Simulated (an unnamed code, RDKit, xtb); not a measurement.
# Isomers of C3H6N2OSi, a sample narrowed down

Which of a sample of isomers of C3H6N2OSi is the most stable in the gas at 298.15 K, and what are its properties? The sample is small against all isomers, and the most stable one of this formula need not be in it.

Plan: many cheap relaxations first (GFN2-xTB), then density-functional screening, relaxation at r2SCAN-D4/def2-SVP, vibrations (at GFN2-xTB) and a final energy. The numbers are computed, not measured.

## (1) Drawing up candidates

Isomers were taken from a list of plausible structures; this is a sample, not all of them. That gives 14 candidates.

```
label                  SMILES     spin
 c086        C=CO[Si@H](N)C#N  singlet
 c211      C[Si@H](O)/N=C\C#N  singlet
 c389       [SiH3]Oc1cn[nH]c1  singlet
 c446        CC(=O)N[SiH2]C#N  singlet
 c468          O[SiH2]n1ccnc1  singlet
 c590        CO[SiH2]/N=C\C#N  singlet
 c649  N#C[C@H]([SiH3])C(N)=O  singlet
 c722          N[SiH2]c1cnoc1  singlet
 c820       [SiH3]Oc1cnc[nH]1  singlet
 c847          [SiH3]Nc1ccno1  singlet
 c879        N#C/C=C\O[SiH2]N  singlet
 c905    C=N[C@H](C#N)O[SiH3]  singlet
 c934          [SiH3]Nc1cnco1  singlet
 c978        N#C/C=N/CO[SiH3]  singlet
```

Candidates are built by distance geometry, with a force field where one applies, in up to four conformers (letters a to d).

## (2) First filter: tight binding

All 36 starts are relaxed the same way. One of them, c446b (taken from a list of plausible isomers, embedded by distance geometry and MMFF94), in full:

Input file start.xyz:

```xyz
13
c446b
C     -1.166696     0.934542     2.018081
C     -0.095724     0.380344     1.154547
C      1.137016    -3.640886     0.633517
N     -0.049005    -0.972805     1.169395
N      1.062182    -4.771139     0.807693
O      0.637946     1.109625     0.530467
Si     1.229808    -1.790092     0.336597
H     -0.774472     1.481684     2.864238
H     -1.815038     0.162904     2.438300
H     -1.828803     1.597931     1.451562
H     -0.588429    -1.551376     1.818317
H      1.065275    -1.538271    -1.144104
H      2.544082    -1.269757     0.795739
```

Command:

```sh
$ xtb start.xyz --gfn 2 --opt
```

Output (excerpt; [...] marks lines left out):

```text
* xtb version 6.7.1
[...]
          :  # basis functions                  40          :
[...]
          :  # electrons                        38          :
[...]
          :  Hamiltonian                  GFN2-xTB          :
[...]
          :  net charge                          0          :
          :  unpaired electrons                  0          :
[...]
   *** convergence criteria satisfied after 12 iterations ***
[...]
   *** GEOMETRY OPTIMIZATION CONVERGED AFTER 14 ITERATIONS ***
[...]
   *** convergence criteria satisfied after 3 iterations ***
[...]
         ::                     SUMMARY                     ::
         :::::::::::::::::::::::::::::::::::::::::::::::::::::
         :: total energy             -21.112338325196 Eh    ::
         :: gradient norm              0.000775582572 Eh/a0 ::
         :: HOMO-LUMO gap              4.359106517338 eV    ::
         ::.................................................::
         :: SCC energy               -21.404906370394 Eh    ::
         :: -> isotropic ES            0.059286937298 Eh    ::
         :: -> anisotropic ES          0.002523103985 Eh    ::
         :: -> anisotropic XC          0.016657986045 Eh    ::
         :: -> dispersion             -0.008506590074 Eh    ::
         :: repulsion energy           0.292568045199 Eh    ::
         :: add. restraining           0.000000000000 Eh    ::
         :: total charge               0.000000000000 e     ::
         :::::::::::::::::::::::::::::::::::::::::::::::::::::
[...]
        19        2.0000           -0.4088214             -11.1246 (HOMO)
        20                         -0.2486272              -6.7655 (LUMO)
[...]
     #   Z          covCN         q      C6AA      α(0)
     1   6 C        3.754    -0.136    23.166     6.863
     2   6 C        2.990     0.278    22.301     7.746
     3   6 C        1.789    -0.011    31.500     9.071
     4   7 N        2.601    -0.310    28.001     7.859
     5   7 N        0.911    -0.204    25.430     7.293
     6   8 O        0.956    -0.429    22.219     6.322
     7  14 Si       3.876     0.521    96.232    18.762
     8   1 H        0.925     0.076     2.026     2.226
     9   1 H        0.925     0.050     2.316     2.380
    10   1 H        0.925     0.076     2.021     2.223
    11   1 H        0.860     0.165     1.304     1.789
    12   1 H        0.921    -0.038     3.815     3.055
    13   1 H        0.920    -0.039     3.828     3.060
[...]
     #   Z sym  total        # sym  WBO       # sym  WBO       # sym  WBO
 ---------------------------------------------------------------------------
     1   6 C    3.994 --     2 C    1.001     9 H    0.985    10 H    0.968
                             8 H    0.958
     2   6 C    3.946 --     6 O    1.641     4 N    1.308     1 C    1.001
     3   6 C    3.871 --     5 N    2.935     7 Si   0.842
     4   7 N    3.421 --     2 C    1.308    11 H    0.952     7 Si   0.860
                             6 O    0.170
     5   7 N    3.022 --     3 C    2.935
     6   8 O    2.084 --     2 C    1.641     7 Si   0.172     4 N    0.170
     7  14 Si   3.698 --    12 H    0.882    13 H    0.882     4 N    0.860
                             3 C    0.842     6 O    0.172
     8   1 H    0.994 --     1 C    0.958
     9   1 H    0.997 --     1 C    0.985
    10   1 H    0.994 --     1 C    0.968
[...]
molecular dipole:
                 x           y           z       tot (Debye)
 q only:       -0.479       0.310       0.386
   full:       -0.889       0.935       0.662       3.686
molecular quadrupole (traceless):
[...]
          | TOTAL ENERGY              -21.112338325196 Eh   |
          | GRADIENT NORM               0.000775582572 Eh/α |
          | HOMO-LUMO GAP               4.359106517338 eV   |
           -------------------------------------------------
[...]
```

## (3) Distinct minima at GFN2-xTB

36 of the 36 relaxations converged; 6 ended on a minimum already found. 30 distinct structures remain, the lowest 22 here:

```
label  start        SMILES after     spin  energy (kcal/mol)
c468b  drawn      O[SiH2]n1ccnc1  singlet                0.0
c468a  drawn      O[SiH2]n1ccnc1  singlet                0.4
c820a  drawn   [SiH3]Oc1cnc[nH]1  singlet               11.9
c820b  drawn   [SiH3]Oc1cnc[nH]1  singlet               12.6
c389a  drawn   [SiH3]Oc1cn[nH]c1  singlet               26.1
c389b  drawn   [SiH3]Oc1cn[nH]c1  singlet               26.3
c934b  drawn      [SiH3]Nc1cnco1  singlet               31.7
c934a  drawn      [SiH3]Nc1cnco1  singlet               32.2
c879a  drawn    N#C/C=C\O[SiH2]N  singlet               48.9
c879b  drawn    N#C/C=C\O[SiH2]N  singlet               50.3
c847b  drawn      [SiH3]Nc1ccno1  singlet               56.1
c847a  drawn      [SiH3]Nc1ccno1  singlet               56.1
c446b  drawn    CC(=O)N[SiH2]C#N  singlet               57.9
c590b  drawn    CO[SiH2]/N=C\C#N  singlet               58.7
c590a  drawn    CO[SiH2]/N=C\C#N  singlet               59.2
c446a  drawn    CC(=O)N[SiH2]C#N  singlet               59.8
c211b  drawn  C[Si@H](O)/N=C\C#N  singlet               59.8
c211c  drawn  C[Si@H](O)/N=C\C#N  singlet               61.0
c211d  drawn  C[Si@H](O)/N=C\C#N  singlet               61.3
c978b  drawn    N#C/C=N/CO[SiH3]  singlet               62.5
c978a  drawn    N#C/C=N/CO[SiH3]  singlet               62.9
c086b  drawn    C=CO[Si@H](N)C#N  singlet               63.8
```

## (4) Screening with a density functional

A choice of the minima (the low ones first, few conformers of a pattern, up to a cap) and the lowest that fell apart get a single point at r2SCAN-D4/def2-SVP on the tight-binding geometry, and one at HF/STO-3G for comparison. The lowest singlets are also tried as triplets at the same geometry (label ending in t). The first, c468b:

Input file input.yaml:

```yaml
crystal:
  periodic: [false, false, false]
  atoms:
    - {symbol: C, position_ang: [-0.061971, -1.111077, -0.277056]}
    - {symbol: C, position_ang: [1.187462, -1.205895, -0.803535]}
    - {symbol: C, position_ang: [1.433364, -0.821246, 1.263832]}
    - {symbol: N, position_ang: [0.083512, -0.855542, 1.064235]}
    - {symbol: N, position_ang: [2.115013, -1.020282, 0.179735]}
    - {symbol: O, position_ang: [-0.567745, 0.020933, 3.578709]}
    - {symbol: Si, position_ang: [-1.184836, -0.689036, 2.266464]}
    - {symbol: H, position_ang: [-0.112253, 0.859102, 3.566186]}
    - {symbol: H, position_ang: [-1.580447, -1.994831, 2.764326]}
    - {symbol: H, position_ang: [-2.224207, 0.108206, 1.621016]}
    - {symbol: H, position_ang: [-1.032169, -1.194800, -0.721962]}
    - {symbol: H, position_ang: [1.487941, -1.391560, -1.815286]}
    - {symbol: H, position_ang: [1.860726, -0.648010, 2.230628]}
basis:
  gaussian:
    orbitals: def2-SVP
total_charge: 0
hamiltonian:
  xc: {name: r2SCAN}
  dispersion: d4
scf:
  lower_state_search: "off"
```

Command:

```sh
$ dft run input.yaml --threads 2 --pin off --max-ram 5220MiB --events-out events.jsonl --progress --plain --runs-dir runs
```

Output (excerpt; [...] marks lines left out):

```text
Warning: RAYON_NUM_THREADS=2 ignored (pool sized by the plan → 2); use --threads N
Functional definition: r2SCAN
  name "r2SCAN"
[...]
1505 factors; their error is unknown
[...]
mean field -16100.70340111 eV, -591.6899365421 hartree, gradient 4.0e-6 eV, S^2 0.000000; 0 other end points of the search recorded, 0 dependent functions left out
reference -16100.70341148 eV, -591.6899369230 hartree; 30, 30 occupied and 102, 102 virtual orbitals, 1505 factors
Total energy: -16100.79159905 eV, -591.6931777567 hartree
Checks for a lower state left out: stability, starts, cluster_reference, orbital_swaps, neighbouring_geometries, increment
```

Wall time 2.2 s (2 threads of Intel Xeon at 2.70GHz, shared host).

Relative energies in kcal/mol, each column from its lowest structure that stays in one piece:

| label | SMILES | spin | GFN2-xTB | HF/STO-3G | r2SCAN-D4/def2-SVP |
| --- | --- | --- | --- | --- | --- |
| c468a | O[SiH2]n1ccnc1 | singlet | 0.4 | 0.0 | 0.0 |
| c468b | O[SiH2]n1ccnc1 | singlet | 0.0 | 0.7 | 0.6 |
| c820a | [SiH3]Oc1cnc[nH]1 | singlet | 11.9 | 16.2 | 25.8 |
| c820b | [SiH3]Oc1cnc[nH]1 | singlet | 12.6 | 21.1 | 29.0 |
| c389a | [SiH3]Oc1cn[nH]c1 | singlet | 26.1 | 30.2 | 39.2 |
| c389b | [SiH3]Oc1cn[nH]c1 | singlet | 26.3 | 30.4 | 39.4 |
| c468at | O[SiH2]n1ccnc1 | triplet | – | – | 99.5 |
| c820at | [SiH3]Oc1cnc[nH]1 | triplet | – | – | 131.1 |

## (5) Relaxing the best candidates

3 candidates are relaxed at r2SCAN-D4/def2-SVP (chosen among the lowest in one piece, one conformer a pattern). The first, c468a:

Input file input.yaml:

```yaml
crystal:
  periodic: [false, false, false]
  atoms:
    - {symbol: C, position_ang: [2.300233, -0.048178, 1.496602]}
    - {symbol: C, position_ang: [2.503406, -0.013820, 2.840094]}
    - {symbol: C, position_ang: [1.812672, -1.962540, 2.386220]}
    - {symbol: N, position_ang: [1.845398, -1.309298, 1.190475]}
    - {symbol: N, position_ang: [2.190116, -1.225318, 3.383601]}
    - {symbol: O, position_ang: [0.780573, -0.784860, -1.298147]}
    - {symbol: Si, position_ang: [1.489391, -1.935294, -0.411540]}
    - {symbol: H, position_ang: [-0.002799, -0.309352, -1.031345]}
    - {symbol: H, position_ang: [0.629943, -3.087646, -0.165309]}
    - {symbol: H, position_ang: [2.723148, -2.171556, -1.139973]}
    - {symbol: H, position_ang: [2.432983, 0.693471, 0.736261]}
    - {symbol: H, position_ang: [2.848337, 0.792765, 3.455661]}
    - {symbol: H, position_ang: [1.495948, -2.982780, 2.465834]}
basis:
  gaussian: {orbitals: def2-SVP}
relax: {f_tol: 0.006}
scf: {lower_state_search: "off"}
hamiltonian: {xc: r2scan, dispersion: d4}
magnetization: {spin_polarized: false}
```

Command:

```sh
$ dft run input.yaml --threads 2 --pin off --max-ram 5220MiB --events-out events.jsonl --progress --plain --runs-dir runs
```

Output:

```text
Warning: RAYON_NUM_THREADS=2 ignored (pool sized by the plan → 2); use --threads N
The last accepted step is kept in runs//last_step.txt (removed where the run ends without a failure and the disk answers)
Functional definition: r2SCAN
  name "r2SCAN"
  parameter k0 = 0.174
  parameter k1 = 0.065
  parameter a1 = 4.9479
  exchange = r2scan_x(k0 = k0, k1 = k1, a1 = a1)
  correlation = r2scan_c
these checks for a lower state are left out or cut short: stability, starts, cluster_reference, orbital_swaps, neighbouring_geometries, increment
1505 factors; their error is unknown
mean field evaluation 1: about -16090.7446 eV, gradient 6.9e1 eV
mean field evaluation 2: about -16074.6236 eV, gradient 1.1e2 eV
mean field evaluation 4: about -16100.5890 eV, gradient 1.1e1 eV
mean field evaluation 8: about -16100.8352 eV, gradient 3.4e-1 eV
mean field evaluation 16: about -16100.7306 eV, gradient 9.3e-4 eV
mean field -16100.73057951 eV, -591.6909353299 hartree, gradient 6.1e-6 eV, S^2 0.000000; 0 other end points of the search recorded, 0 dependent functions left out
the calculation of the forces begins
reference -16100.73058994 eV, -591.6909357133 hartree; 30, 30 occupied and 102, 102 virtual orbitals, 1505 factors
relax step   1: F+E_penalty+E_count = -16100.81868204 eV  Δ(F+E_penalty+E_count) = +0.000e0 eV  max|allowed force component| = 9.581e-1 eV/Å  Δτ_max = 0.0000 Å  (19 SCF iters, accepted)
these checks for a lower state are left out or cut short: stability, starts, cluster_reference, orbital_swaps, neighbouring_geometries, increment
1505 factors; their error is unknown
mean field -16100.84608825 eV, -591.6951801978 hartree, gradient 2.8e-6 eV, S^2 0.000000; 0 other end points of the search recorded, 0 dependent functions left out
the calculation of the forces begins
reference -16100.84609873 eV, -591.6951805828 hartree; 30, 30 occupied and 102, 102 virtual orbitals, 1505 factors
relax step   2: F+E_penalty+E_count = -16100.93401174 eV  Δ(F+E_penalty+E_count) = -1.153e-1 eV  max|allowed force component| = 4.917e-1 eV/Å  Δτ_max = 0.0595 Å  (21 SCF iters, accepted)
these checks for a lower state are left out or cut short: stability, starts, cluster_reference, orbital_swaps, neighbouring_geometries, increment
1505 factors; their error is unknown
mean field evaluation 32: about -16100.9703 eV, gradient 2.5e-2 eV
mean field -16100.86202433 eV, -591.6957658379 hartree, gradient 2.9e-6 eV, S^2 0.000000; 0 other end points of the search recorded, 0 dependent functions left out
the calculation of the forces begins
reference -16100.86203482 eV, -591.6957662234 hartree; 30, 30 occupied and 102, 102 virtual orbitals, 1505 factors
relax step   3: F+E_penalty+E_count = -16100.94982142 eV  Δ(F+E_penalty+E_count) = -1.581e-2 eV  max|allowed force component| = 2.083e-1 eV/Å  Δτ_max = 0.0476 Å  (21 SCF iters, accepted)
[... from here on, the SCF cycles and remarks between the steps are left out ...]
relax step   4: F+E_penalty+E_count = -16100.95925038 eV  Δ(F+E_penalty+E_count) = -9.429e-3 eV  max|allowed force component| = 9.290e-2 eV/Å  Δτ_max = 0.1034 Å  (20 SCF iters, accepted)
relax step   5: F+E_penalty+E_count = -16100.96320453 eV  Δ(F+E_penalty+E_count) = -3.954e-3 eV  max|allowed force component| = 2.051e-1 eV/Å  Δτ_max = 0.1035 Å  (19 SCF iters, accepted)
relax step   6: F+E_penalty+E_count = -16100.96485620 eV  Δ(F+E_penalty+E_count) = -1.652e-3 eV  max|allowed force component| = 1.340e-1 eV/Å  Δτ_max = 0.0324 Å  (21 SCF iters, accepted)
relax step   7: F+E_penalty+E_count = -16100.96700303 eV  Δ(F+E_penalty+E_count) = -2.147e-3 eV  max|allowed force component| = 6.074e-2 eV/Å  Δτ_max = 0.0650 Å  (20 SCF iters, accepted)
relax step   8: F+E_penalty+E_count = -16100.96839979 eV  Δ(F+E_penalty+E_count) = -1.397e-3 eV  max|allowed force component| = 9.448e-2 eV/Å  Δτ_max = 0.0730 Å  (20 SCF iters, accepted)
relax step   9: F+E_penalty+E_count = -16100.96903428 eV  Δ(F+E_penalty+E_count) = -6.345e-4 eV  max|allowed force component| = 1.003e-1 eV/Å  Δτ_max = 0.0476 Å  (20 SCF iters, accepted)
relax step  10: F+E_penalty+E_count = -16100.96983523 eV  Δ(F+E_penalty+E_count) = -8.009e-4 eV  max|allowed force component| = 1.108e-1 eV/Å  Δτ_max = 0.0485 Å  (20 SCF iters, accepted)
relax step  11: F+E_penalty+E_count = -16100.97054911 eV  Δ(F+E_penalty+E_count) = -7.139e-4 eV  max|allowed force component| = 8.352e-2 eV/Å  Δτ_max = 0.0123 Å  (22 SCF iters, accepted)
relax step  12: F+E_penalty+E_count = -16100.97110350 eV  Δ(F+E_penalty+E_count) = -5.544e-4 eV  max|allowed force component| = 2.816e-2 eV/Å  Δτ_max = 0.0297 Å  (21 SCF iters, accepted)
relax step  13: F+E_penalty+E_count = -16100.97122794 eV  Δ(F+E_penalty+E_count) = -1.244e-4 eV  max|allowed force component| = 1.310e-2 eV/Å  Δτ_max = 0.0243 Å  (21 SCF iters, accepted)
relax step  14: F+E_penalty+E_count = -16100.97126206 eV  Δ(F+E_penalty+E_count) = -3.412e-5 eV  max|allowed force component| = 2.455e-2 eV/Å  Δτ_max = 0.0280 Å  (21 SCF iters, accepted)
relax step  15: F+E_penalty+E_count = -16100.97129526 eV  Δ(F+E_penalty+E_count) = -3.320e-5 eV  max|allowed force component| = 7.733e-3 eV/Å  Δτ_max = 0.0050 Å  (22 SCF iters, accepted)
these checks for a lower state are left out or cut short: stability, starts, cluster_reference, orbital_swaps, neighbouring_geometries, increment
1505 factors; their error is unknown
mean field evaluation 128: about -16100.8836 eV, gradient 2.9e-6 eV
mean field -16100.88362091 eV, -591.6965594974 hartree, gradient 2.9e-6 eV, S^2 0.000000; 0 other end points of the search recorded, 0 dependent functions left out
the calculation of the forces begins
reference -16100.88363141 eV, -591.6965598834 hartree; 30, 30 occupied and 102, 102 virtual orbitals, 1505 factors
relax step  16: F+E_penalty+E_count = -16100.97130073 eV  Δ(F+E_penalty+E_count) = -5.466e-6 eV  max|allowed force component| = 3.214e-3 eV/Å  Δτ_max = 0.0009 Å  (23 SCF iters, accepted)
Total energy: -16100.97131123 eV, -591.6997820574 hartree
Atom 0 at     2.559448    -0.074221     1.508646 Å, force    -0.000362     0.002025     0.000906 eV/Å
Atom 1 at     2.568930    -0.030866     2.883521 Å, force     0.001571    -0.000575    -0.002478 eV/Å
Atom 2 at     1.584991    -1.853035     2.368295 Å, force     0.000210     0.001582     0.001440 eV/Å
Atom 3 at     1.920058    -1.259366     1.163953 Å, force    -0.001591    -0.003214    -0.000951 eV/Å
Atom 4 at     1.958895    -1.146629     3.405707 Å, force    -0.000302    -0.000357    -0.000755 eV/Å
Atom 5 at     0.482236    -0.869726    -1.257345 Å, force    -0.000331     0.000454    -0.001609 eV/Å
Atom 6 at     1.552545    -1.855004    -0.468552 Å, force     0.001913    -0.000603     0.001280 eV/Å
Atom 7 at    -0.392687    -0.748926    -0.869130 Å, force     0.000028    -0.000655     0.000593 eV/Å
Atom 8 at     1.035374    -3.229246    -0.225987 Å, force     0.000776     0.002033    -0.000819 eV/Å
Atom 9 at     2.785306    -1.821024    -1.285241 Å, force    -0.001162    -0.000164     0.000830 eV/Å
Atom 10 at     2.937848     0.613459     0.753402 Å, force    -0.000879    -0.001036     0.001233 eV/Å
Atom 11 at     2.986750     0.745415     3.525513 Å, force    -0.000097    -0.000528     0.000317 eV/Å
Atom 12 at     1.069656    -2.815236     2.405652 Å, force     0.000225     0.001037     0.000014 eV/Å
Dipole moment:    -0.244300    -0.050471    -0.515031 e Å
Checks for a lower state left out: stability, starts, cluster_reference, orbital_swaps, neighbouring_geometries, increment
```

Wall time 44 s (2 threads of Intel Xeon at 2.70GHz, shared host).

Energy change by step (eV): 0.0000, -0.1153, -0.1311, -0.1406, -0.1445, -0.1462, -0.1483, -0.1497, -0.1504, -0.1512, -0.1519, -0.1524, -0.1525, -0.1526, -0.1526, -0.1526.

After the run. Bond lengths: C1–C2 1.376 Å, C1–N4 1.390 Å, C3–N4 1.384 Å, C2–N5 1.375 Å, C3–N5 1.310 Å, N4–Si7 1.776 Å, O6–Si7 1.655 Å, O6–H8 0.965 Å, Si7–H9 1.488 Å, Si7–H10 1.479 Å, C1–H11 1.089 Å, C2–H12 1.091 Å, C3–H13 1.092 Å. Some angles: C1–C2–N5 110.5°, C2–C1–N4 106.1°, C1–N4–C3 105.1°, C1–N4–Si7 127.5°, C3–N4–Si7 127.3°, N4–C3–N5 112.9°, C2–N5–C3 105.3°, N4–Si7–O6 111.9°, C1–C2–H12 127.8°, N5–C2–H12 121.6°.

## (6) The relaxed candidates

```csv
label,spin,r2SCAN-D4/def2-SVP (kcal/mol),"r2SCAN-D4/def2-SVP, relaxed (kcal/mol)",time
c468a,singlet,0.0,0.0,44 s
c820a,singlet,25.8,25.4,28 s
c389a,singlet,39.2,38.9,25 s
```

c468a: Bond lengths: C1–C2 1.376 Å, C1–N4 1.390 Å, C3–N4 1.384 Å, C2–N5 1.375 Å, C3–N5 1.310 Å, N4–Si7 1.776 Å, O6–Si7 1.655 Å, O6–H8 0.965 Å, Si7–H9 1.488 Å, Si7–H10 1.479 Å, C1–H11 1.089 Å, C2–H12 1.091 Å, C3–H13 1.092 Å. Some angles: C1–C2–N5 110.5°, C2–C1–N4 106.1°, C1–N4–C3 105.1°, C1–N4–Si7 127.5°, C3–N4–Si7 127.3°, N4–C3–N5 112.9°, C2–N5–C3 105.3°, N4–Si7–O6 111.9°, C1–C2–H12 127.8°, N5–C2–H12 121.6°.

c820a: Bond lengths: C1–C2 1.383 Å, C2–N4 1.375 Å, C3–N4 1.311 Å, C1–N5 1.373 Å, C3–N5 1.374 Å, C1–O6 1.345 Å, O6–Si7 1.690 Å, Si7–H8 1.491 Å, Si7–H9 1.491 Å, Si7–H10 1.484 Å, C2–H11 1.091 Å, C3–H12 1.091 Å, N5–H13 1.014 Å. Some angles: C1–C2–N4 109.6°, C2–C1–N5 106.0°, C2–C1–O6 134.8°, N5–C1–O6 119.2°, C2–N4–C3 106.2°, N4–C3–N5 111.5°, C1–N5–C3 106.7°, C1–O6–Si7 123.5°, C1–C2–H11 128.2°, N4–C2–H11 122.2°.

c389a: Bond lengths: C1–C2 1.419 Å, C1–C3 1.390 Å, C2–N4 1.336 Å, C3–N5 1.362 Å, N4–N5 1.333 Å, C1–O6 1.354 Å, O6–Si7 1.680 Å, Si7–H8 1.493 Å, Si7–H9 1.493 Å, Si7–H10 1.484 Å, C2–H11 1.091 Å, N5–H12 1.013 Å, C3–H13 1.088 Å. Some angles: C1–C2–N4 111.0°, C2–C1–C3 105.1°, C2–C1–O6 129.8°, C3–C1–O6 125.1°, C1–C3–N5 105.1°, C2–N4–N5 104.7°, C3–N5–N4 114.1°, C1–O6–Si7 125.3°, C1–C2–H11 129.0°, N4–C2–H11 120.0°.

(Continued in part 2 of 2.)
